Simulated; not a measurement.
# K3Pd: from a guess to a relaxed structure, part 2 of 2

Where does this trial cell of K3Pd go when cell and atoms are let free?

DFT PBE, scalar-relativistic, plane waves, PAW. Earlier steps stand in the parts before.

## Step 5: Full relaxation

The end of the coarse run is made exact in the group found at a tolerance of 0.06 Å and reduced to its primitive cell.

input.yaml

```yaml
crystal:
  lattice:
    - [-3.46790678, 3.46790678, 3.46790678]
    - [3.46790678, -3.46790678, 3.46790678]
    - [3.46790678, 3.46790678, -3.46790678]
  atoms:
    - { symbol: K, position: [0.0, 0.5, 0.5] }
    - { symbol: K, position: [0.5, 0.0, 0.5] }
    - { symbol: K, position: [0.5, 0.5, 0.0] }
    - { symbol: Pd, position: [0.0, 0.0, 0.0] }
basis:
  ecutwfc: 420
kpoints:
  mp_grid: { grid: [10, 10, 10] }
hamiltonian:
  xc: pbe
scf:
  occupations: { method: gaussian, width: 0.1 }
output:
  forces: true
  stress: true
  eigenvalues: true
relax:
  adjacent_minimum: "off"
  f_tol: 0.01
  max_steps: 80
  cell: { stress_tol: 0.05 }
```

Command:

```
> dft run input.yaml --threads 1 --pin off --max-ram 2048MiB --backend cpu --events-out ev --progress --plain --runs-dir out
```

What it wrote:

```text
Warning: RAYON_NUM_THREADS=1 ignored (pool sized by the plan → 1); use --threads N
Engine: dft, aarch64-unknown-linux-gnu
Pseudopotentials: kind: paw
Pseudopotential: K, paw, valence charge 9, recommended cutoff 420 eV (normal), K.paw
Pseudopotential: Pd, paw, valence charge 18, recommended cutoff 420 eV (normal), Pd.paw
Functional definition: PBE
  parameter kappa = 0.804
  parameter beta = 0.06672455060314922
  exchange = pbe_x(kappa = kappa, mu = beta*pi^2/3)
  correlation = pbe_c(beta = beta)
Crystal: 4 atoms, lattice volume = 166.825 Å³
Basis set: ecut = 420 eV, 3319 PW (Γ), exchange–correlation on 90×90×90 points (8 copies of the dense FFT grid, shifted against one another)
Bands: 27, of which v1, the nominal top of the filled ones, is band 23 counted from 1 (22 counted from 0)
Symmetry: 48 space group operations
Space group: Im-3m (ITA 229), of the structure as read, at distance tolerance 5.5e-5 Å
k-points: 47 of 1000
Non-local potential: K, projectors of the file, l = 0: 3, l = 1: 2, l = 2: 2
Non-local potential: Pd, projectors of the file, l = 0: 2, l = 1: 2, l = 2: 2, l = 3: 1
PAW form: soft (Blöchl's): semilocal exchange-correlation on the pseudo side does not see the compensation charge
PAW one-centre angular grid: K, 110 points (default); XC on 64 Gauss nodes
PAW one-centre angular grid: Pd, 590 points (default); XC on 64 Gauss nodes
Initial density: superposition of atomic densities (neutral atoms: chi_scale 0, normalization atom), corrected by the library's trained network
Initial wavefunctions: pseudopotential atomic-orbital guess
Functional: x = pbe(κ = 0.804, μ = 0.2195149727645171), c = pbe(β = 0.06672455060314922)
SCF iter   1: F=—  HF=-11585.023035 eV  |F-HF|=—  |Δ(HF+E_count)|=         —  Δρ=1.49e-3  dr2=9.25e-3  ethr=1.77e-3  ⟨swp⟩=6.6  Hψ=5576  notcnv=0
preconditioner: auto → Kerker (q_TF=auto, 2.193 Å⁻¹)  [metal: Δε(μ)=0.064 eV  Ē_g=11.349 eV  σ=0.100 eV  W_gap=0.33  n_scr=18 (ndim 8)  ℏωp=16.0 eV  f_vac=0.000  D(μ)=1.71/eV (n_scr^D=12)]
SCF iter   2: F=—  HF=-11585.023311 eV  |F-HF|=—  |Δ(HF+E_count)|=   2.76e-4  Δρ=1.01e-3  dr2=4.81e-3  ethr=2.06e-5  ⟨swp⟩=1.4  Hψ=1666  notcnv=0
SCF iter   3: F=—  HF=-11585.022621 eV  |F-HF|=—  |Δ(HF+E_count)|=   6.89e-4  Δρ=2.85e-4  dr2=2.56e-4  ethr=1.07e-5  ⟨swp⟩=2.0  Hψ=1463  notcnv=0  defer=1
SCF iter   4: F=—  HF=-11585.022631 eV  |F-HF|=—  |Δ(HF+E_count)|=   9.62e-6  Δρ=1.16e-4  dr2=5.43e-5  ethr=5.70e-7  ⟨swp⟩=2.0  Hψ=1593  notcnv=0  defer=1
SCF iter   5: F=—  HF=-11585.022730 eV  |F-HF|=—  |Δ(HF+E_count)|=   9.95e-5  Δρ=1.34e-4  dr2=4.61e-5  ethr=1.21e-7  ⟨swp⟩=2.0  Hψ=1564  notcnv=0  defer=1
SCF iter   6: F=—  HF=-11585.022726 eV  |F-HF|=—  |Δ(HF+E_count)|=   4.26e-6  Δρ=2.14e-5  dr2=1.37e-6  ethr=1.03e-7  ⟨swp⟩=2.0  Hψ=1507  notcnv=0  defer=1
SCF iter   7: F=—  HF=-11585.022727 eV  |F-HF|=—  |Δ(HF+E_count)|=   7.15e-7  Δρ=9.25e-6  dr2=2.69e-7  ethr=3.05e-9  ⟨swp⟩=2.2  Hψ=1569  notcnv=0  defer=1
SCF iter   8: F=-11585.022727 eV  HF=-11585.022727 eV  |F-HF|=2.05e-8  |Δ(HF+E_count)|=   1.23e-7  Δρ=3.55e-6  dr2=3.78e-8  ethr=2.22e-10  ⟨swp⟩=6.1  Hψ=5038  notcnv=0
SCF 1 converged in 8 iterations: F = -11585.022727 eV  dr2 = 3.78e-8
relax step   1: F+E_penalty+E_count = -11585.02272688 eV  Δ(F+E_penalty+E_count) = +0.000e0 eV  max|allowed force component| = 1.175e-29 eV/Å  Δτ_max = 0.0000 Å  P = +0.108 GPa  Ω = 166.825 Å³  (8 SCF iters, dr2 threshold 1.00e-7 eV, accepted)
Crystal: 4 atoms, lattice volume = 167.458 Å³
Initial density: handed on by an earlier stage of this run
Initial wavefunctions: those handed on with the density
iter 1 solved again at ethr=1.92e-6 eV; its pass at ethr=3.10e-3 eV (dr2=8.63e-4 eV) is discarded
SCF iter   1: F=—  HF=-11585.023129 eV  |F-HF|=—  |Δ(HF+E_count)|=         —  Δρ=5.31e-4  dr2=1.04e-3  ethr=1.92e-6  ⟨swp⟩=2.0  Hψ=5427  notcnv=0
preconditioner: auto → Kerker (q_TF=auto, 2.192 Å⁻¹)  [metal: Δε(μ)=0.067 eV  Ē_g=11.349 eV  σ=0.100 eV  W_gap=0.34  n_scr=18 (ndim 8)  ℏωp=16.0 eV  f_vac=0.000  D(μ)=1.75/eV (n_scr^D=12)]
SCF iter   2: F=—  HF=-11585.022996 eV  |F-HF|=—  |Δ(HF+E_count)|=   1.33e-4  Δρ=3.09e-4  dr2=1.15e-4  ethr=1.92e-6  ⟨swp⟩=2.0  Hψ=1534  notcnv=0
SCF iter   3: F=—  HF=-11585.022973 eV  |F-HF|=—  |Δ(HF+E_count)|=   2.28e-5  Δρ=8.42e-5  dr2=2.17e-5  ethr=2.55e-7  ⟨swp⟩=2.0  Hψ=1567  notcnv=0
SCF iter   4: F=—  HF=-11585.023067 eV  |F-HF|=—  |Δ(HF+E_count)|=   9.45e-5  Δρ=1.70e-5  dr2=7.73e-7  ethr=4.82e-8  ⟨swp⟩=2.0  Hψ=1563  notcnv=0
SCF iter   5: F=—  HF=-11585.023067 eV  |F-HF|=—  |Δ(HF+E_count)|=   1.49e-7  Δρ=3.36e-6  dr2=6.36e-8  ethr=1.72e-9  ⟨swp⟩=2.9  Hψ=2265  notcnv=0
SCF iter   6: F=-11585.023067 eV  HF=-11585.023067 eV  |F-HF|=8.73e-10  |Δ(HF+E_count)|=   1.06e-8  Δρ=9.08e-7  dr2=3.56e-9  ethr=6.54e-11  ⟨swp⟩=4.1  Hψ=3951  notcnv=0
SCF 2 converged in 6 iterations: F = -11585.023067 eV  dr2 = 3.56e-9
relax step   2: F+E_penalty+E_count = -11585.02306712 eV  Δ(F+E_penalty+E_count) = -3.402e-4 eV  max|allowed force component| = 9.323e-30 eV/Å  Δτ_max = 0.0000 Å  P = +0.077 GPa  Ω = 167.458 Å³  energy of the carried Pulay correction = -2.641e-5 eV  (6 SCF iters, dr2 threshold 2.94e-8 eV, accepted)
Crystal: 4 atoms, lattice volume = 169.054 Å³
iter 1 solved again at ethr=1.20e-5 eV; its pass at ethr=3.10e-3 eV (dr2=5.41e-3 eV) is discarded
SCF iter   1: F=—  HF=-11585.024334 eV  |F-HF|=—  |Δ(HF+E_count)|=         —  Δρ=1.33e-3  dr2=6.59e-3  ethr=1.20e-5  ⟨swp⟩=2.0  Hψ=5492  notcnv=0
preconditioner: auto → Kerker (q_TF=auto, 2.188 Å⁻¹)  [metal: Δε(μ)=0.067 eV  Ē_g=11.344 eV  σ=0.100 eV  W_gap=0.34  n_scr=18 (ndim 8)  ℏωp=15.9 eV  f_vac=0.000  D(μ)=1.77/eV (n_scr^D=12)]
SCF iter   2: F=—  HF=-11585.023458 eV  |F-HF|=—  |Δ(HF+E_count)|=   8.76e-4  Δρ=7.70e-4  dr2=7.18e-4  ethr=1.20e-5  ⟨swp⟩=2.0  Hψ=1534  notcnv=0
SCF iter   3: F=—  HF=-11585.023336 eV  |F-HF|=—  |Δ(HF+E_count)|=   1.22e-4  Δρ=2.10e-4  dr2=1.41e-4  ethr=1.60e-6  ⟨swp⟩=2.0  Hψ=1583  notcnv=0
SCF iter   4: F=—  HF=-11585.023300 eV  |F-HF|=—  |Δ(HF+E_count)|=   3.65e-5  Δρ=4.49e-5  dr2=5.07e-6  ethr=3.13e-7  ⟨swp⟩=2.0  Hψ=1547  notcnv=0
SCF iter   5: F=—  HF=-11585.023392 eV  |F-HF|=—  |Δ(HF+E_count)|=   9.28e-5  Δρ=9.74e-6  dr2=5.70e-7  ethr=1.13e-8  ⟨swp⟩=2.9  Hψ=2286  notcnv=0
SCF iter   6: F=—  HF=-11585.023392 eV  |F-HF|=—  |Δ(HF+E_count)|=   1.11e-7  Δρ=2.30e-6  dr2=2.30e-8  ethr=1.27e-9  ⟨swp⟩=2.0  Hψ=1552  notcnv=0
SCF iter   7: F=-11585.023392 eV  HF=-11585.023392 eV  |F-HF|=8.97e-10  |Δ(HF+E_count)|=  9.17e-10  Δρ=1.02e-6  dr2=3.24e-9  ethr=3.33e-11  ⟨swp⟩=4.6  Hψ=4420  notcnv=0
SCF 3 converged in 7 iterations: F = -11585.023392 eV  dr2 = 3.24e-9
relax step   3: F+E_penalty+E_count = -11585.02339238 eV  Δ(F+E_penalty+E_count) = -3.253e-4 eV  max|allowed force component| = 1.174e-29 eV/Å  Δτ_max = 0.0000 Å  P = +0.002 GPa  Ω = 169.054 Å³  energy of the carried Pulay correction = -9.257e-5 eV  (7 SCF iters, dr2 threshold 1.50e-8 eV, accepted)
Initial wavefunctions: pseudopotential atomic-orbital guess (no wavefunctions were taken with the density)
iter 1 solved again at ethr=1.86e-7 eV; its pass at ethr=3.10e-3 eV (dr2=8.39e-5 eV) is discarded
SCF iter   1: F=—  HF=-11585.023204 eV  |F-HF|=—  |Δ(HF+E_count)|=         —  Δρ=6.38e-5  dr2=1.86e-7  ethr=1.86e-7  ⟨swp⟩=3.2  Hψ=8664  notcnv=0
preconditioner: auto → Kerker (q_TF=auto, 2.188 Å⁻¹)  [metal: Δε(μ)=0.067 eV  Ē_g=11.333 eV  σ=0.100 eV  W_gap=0.34  n_scr=18 (ndim 8)  ℏωp=15.9 eV  f_vac=0.000  D(μ)=1.75/eV (n_scr^D=12)]
SCF iter   2: F=—  HF=-11585.023434 eV  |F-HF|=—  |Δ(HF+E_count)|=   2.31e-4  Δρ=3.23e-5  dr2=5.10e-8  ethr=4.13e-10  ⟨swp⟩=2.0  Hψ=2251  notcnv=0
SCF iter   3: F=—  HF=-11585.023480 eV  |F-HF|=—  |Δ(HF+E_count)|=   4.61e-5  Δρ=4.87e-6  dr2=4.09e-8  ethr=1.13e-10  ⟨swp⟩=2.0  Hψ=2005  notcnv=0
SCF iter   4: F=—  HF=-11585.023481 eV  |F-HF|=—  |Δ(HF+E_count)|=   2.87e-7  Δρ=1.42e-6  dr2=1.22e-9  ethr=9.09e-11  ⟨swp⟩=2.0  Hψ=1513  notcnv=0
SCF iter   5: F=—  HF=-11585.023481 eV  |F-HF|=—  |Δ(HF+E_count)|=   7.51e-8  Δρ=2.57e-7  dr2=2.17e-10  ethr=2.72e-12  ⟨swp⟩=2.1  Hψ=1631  notcnv=0
SCF iter   6: F=-11585.023481 eV  HF=-11585.023481 eV  |F-HF|=8.55e-11  |Δ(HF+E_count)|=  2.00e-11  Δρ=1.13e-7  dr2=2.47e-11  ethr=1.00e-12  ⟨swp⟩=3.1  Hψ=4172  notcnv=0
SCF 4 converged in 6 iterations: F = -11585.023481 eV  dr2 = 2.47e-11
relax step   4: F+E_penalty+E_count = -11585.02348077 eV  Δ(F+E_penalty+E_count) = -8.839e-5 eV  max|allowed force component| = 1.030e-29 eV/Å  Δτ_max = 0.0000 Å  P = +0.001 GPa  Ω = 169.054 Å³  stress off target by 9.35e-4 GPa  SCF on the basis re-selected at this cell (its energy is not comparable with the rows above)  (6 SCF iters)
basis re-selected at this cell: Δ(F+E_penalty+E_count) = -8.839e-5 eV, ΔP = -0.001 GPa vs the last step (what re-selecting the basis moved, of the pressure what is left beyond the Pulay correction that the steps carried, after the strain that the cell walked since its last selection, with what the two solves' SCF thresholds leave and, on support functions, any second-order correction that the steps lacked; it is no measure of the basis error at this ecutwfc). This SCF's stress stands 9.35e-4 GPa from its target on what of the cell is left free (relax.cell.stress_tol is 5.00e-2 GPa) and its largest allowed force component is 1.03e-29 eV/Å (relax.f_tol is 1.00e-2 eV/Å): within both
SCF converged after 6 iterations
Free energy (F): -11585.023481 eV
Harris-Foulkes:  -11585.023481 eV  (|F-HF|=8.55e-11)
Internal energy: -11585.014712 eV  (E = F + TS)
E sigma→0 (E₀):  -11585.019096 eV
Entropy (-TS):   -0.008769 eV (-2.192 meV/atom)
Fermi energy:    4.550846 eV
--- Per-component energies (eV) ---
  E_band       = -742.344876
  E_kinetic    = 1276.705427
  E_local      = -5436.449311  (includes V_loc(G=0)·N_el)
  E_nonlocal   = 257.935323
  E_hartree    = 2140.681864
  E_xc         = -570.919734
  E_vxc        = -701.707151  (∫ρ·V_xc dr)
  E_paw        = -6098.125130  (= ΣΔE_a)
  E_vpaw       = -420.192933  (= ΣTr[D̂ρ^β])
  E_aug_tail   = 0.000191  (compensation charges beyond the density's cutoff)
  E_ewald      = -3154.843341
  E_smearing   = -0.008769  (= −TS)
  E_closure    = 0.000000  (closes the sum)
  Σ components = -11585.023481   (vs F -11585.023481, Δ=0.00e0)
--- Forces (eV/Å), atoms counted from 1 ---
  atom   1  K      0.00000000    -0.00000000     0.00000000
  atom   2  K      0.00000000     0.00000000     0.00000000
  atom   3  K      0.00000000    -0.00000000     0.00000000
  atom   4  Pd    -0.00000000     0.00000000    -0.00000000
  max |Σ_I F_I| component: 3.88e-29 eV/Å
--- Stress (GPa, compression-positive) ---
        0.000935       0.000000      -0.000000
        0.000000       0.000935       0.000000
        0.000000      -0.000000       0.000935
  P = ⅓ Tr σ = 0.0009 GPa (0.009 kbar)
--- Band table (eV; the first three rows and the last of 47) ---
  k-point 0: bands = ["-78.3045", "-44.0771", "-44.0771", "-44.0771", "-27.5811", "-27.5008", "-27.5008", "-11.3592", "-11.3592", "-11.3592", "-10.8984", "-10.8984", "-10.8984", "-10.8274", "-10.8274", "-10.8274", "1.7721", "3.1368", "3.1368", "3.1368", "3.2010", "3.2010", "6.4879", "6.4879", "6.4879", "6.5154", "7.6934"]
  k-point 1: bands = ["-78.3045", "-44.0771", "-44.0771", "-44.0771", "-27.5794", "-27.5025", "-27.5008", "-11.3595", "-11.3480", "-11.3470", "-10.9047", "-10.9025", "-10.8969", "-10.8366", "-10.8351", "-10.8290", "1.8457", "3.1402", "3.1473", "3.1520", "3.2028", "3.2104", "6.2071", "6.3621", "6.5241", "6.5508", "7.6297"]
  k-point 2: bands = ["-78.3045", "-44.0771", "-44.0771", "-44.0771", "-27.5743", "-27.5075", "-27.5010", "-11.3604", "-11.3154", "-11.3115", "-10.9283", "-10.9218", "-10.8927", "-10.8570", "-10.8501", "-10.8335", "2.0607", "3.1489", "3.1736", "3.1933", "3.2097", "3.2357", "5.6147", "6.1045", "6.6273", "6.6844", "7.3616"]
  k-point 46: bands = ["-78.3045", "-44.0771", "-44.0771", "-44.0771", "-27.5530", "-27.5530", "-27.4763", "-11.3727", "-11.3727", "-11.3727", "-10.8690", "-10.8690", "-10.8690", "-10.8498", "-10.8498", "-10.8498", "3.1140", "3.1140", "3.2822", "3.2822", "3.2822", "3.6120", "5.3620", "5.3620", "5.3620", "5.7664", "5.7664"]
--- Relaxed structure (3 steps of the walk, 3 accepted, 1 SCFs on fresh bases) ---
  F+E_penalty+E_count = -11585.02348077 eV   max|allowed force component| = 1.030e-29 eV/Å   (the final SCF, on the basis selected at the relaxed cell)
  cell:  # Å, volume = 169.0538 Å³
    - [-3.4832795383979325, 3.4832795383979325, 3.4832795383979325]
    - [3.4832795383979325, -3.4832795383979325, 3.4832795383979325]
    - [3.4832795383979325, 3.4832795383979325, -3.4832795383979325]
  atoms:
    - { symbol: K, position: [-3.727179157647773e-35, 0.5, 0.5] }
    - { symbol: K, position: [0.5, 9.008619870281349e-35, 0.5] }
    - { symbol: K, position: [0.5, 0.5, -5.767874649204145e-36] }
    - { symbol: Pd, position: [5.310430563624873e-38, -2.5535261874816958e-37, -1.5253364401632499e-37] }
```

Wall time 81 s (1 thread of Arm Neoverse N1, shared host); peak memory 0.52 GiB.

The steps of the relaxation:

| step | E - E(step 1) (eV/cell) | largest force component (eV/Å) | pressure (GPa) | volume (Å³) |
| --- | --- | --- | --- | --- |
| 1 | 0.0000 | 0.0000 | 0.11 | 166.83 |
| 2 | -0.0003 | 0.0000 | 0.08 | 167.46 |
| 3 | -0.0007 | 0.0000 | 0.00 | 169.05 |
| 4 | -0.0008 | 0.0000 | 0.00 | 169.05 |

Step 1 is the start. Step 4 repeats the geometry before it on a plane-wave basis chosen anew for that cell, so its energy need not be comparable with the rows above.

Lengths and angles in the start's conventional setting:

|  | before | after | change |
| --- | --- | --- | --- |
| a (Å) | 6.936 | 6.967 | +0.4 % |
| b (Å) | 6.936 | 6.967 | +0.4 % |
| c (Å) | 6.936 | 6.967 | +0.4 % |
| volume (Å³/atom) | 41.71 | 42.26 | +1.3 % |
| shortest distance (Å) | 3.468 | 3.483 | +0.4 % |
| space group (0.01 Å) | Im-3m | Im-3m | same |

Forces and stress were held to the start's 48 operations: a distortion of lower symmetry was not tested.

## Step 6: Results

The summary covers parts 1 to 2. Changes of volume or cell count from the first structure of part 1.

| quantity | value |
| --- | --- |
| symmetry at the end (tolerance 0.05 Å) | space group Im-3m (No. 229) |
| conventional cell | a = 6.967 Å, b = 6.967 Å, c = 6.967 Å, α = 90.00°, β = 90.00°, γ = 90.00° |
| volume | 42.26 Å³/atom |
| energy over the elements | +0.30 eV/atom |
| gap on the mesh | none (metal) |

**Reading.** The space group Im-3m (No. 229) is kept, and the volume per atom grows by 1.3 % from the first guess. With a positive formation energy it can't be a ground state. No finished test with a distortion of lower symmetry is shown, so the end may be a saddle point. Other magnetic orders were not searched.
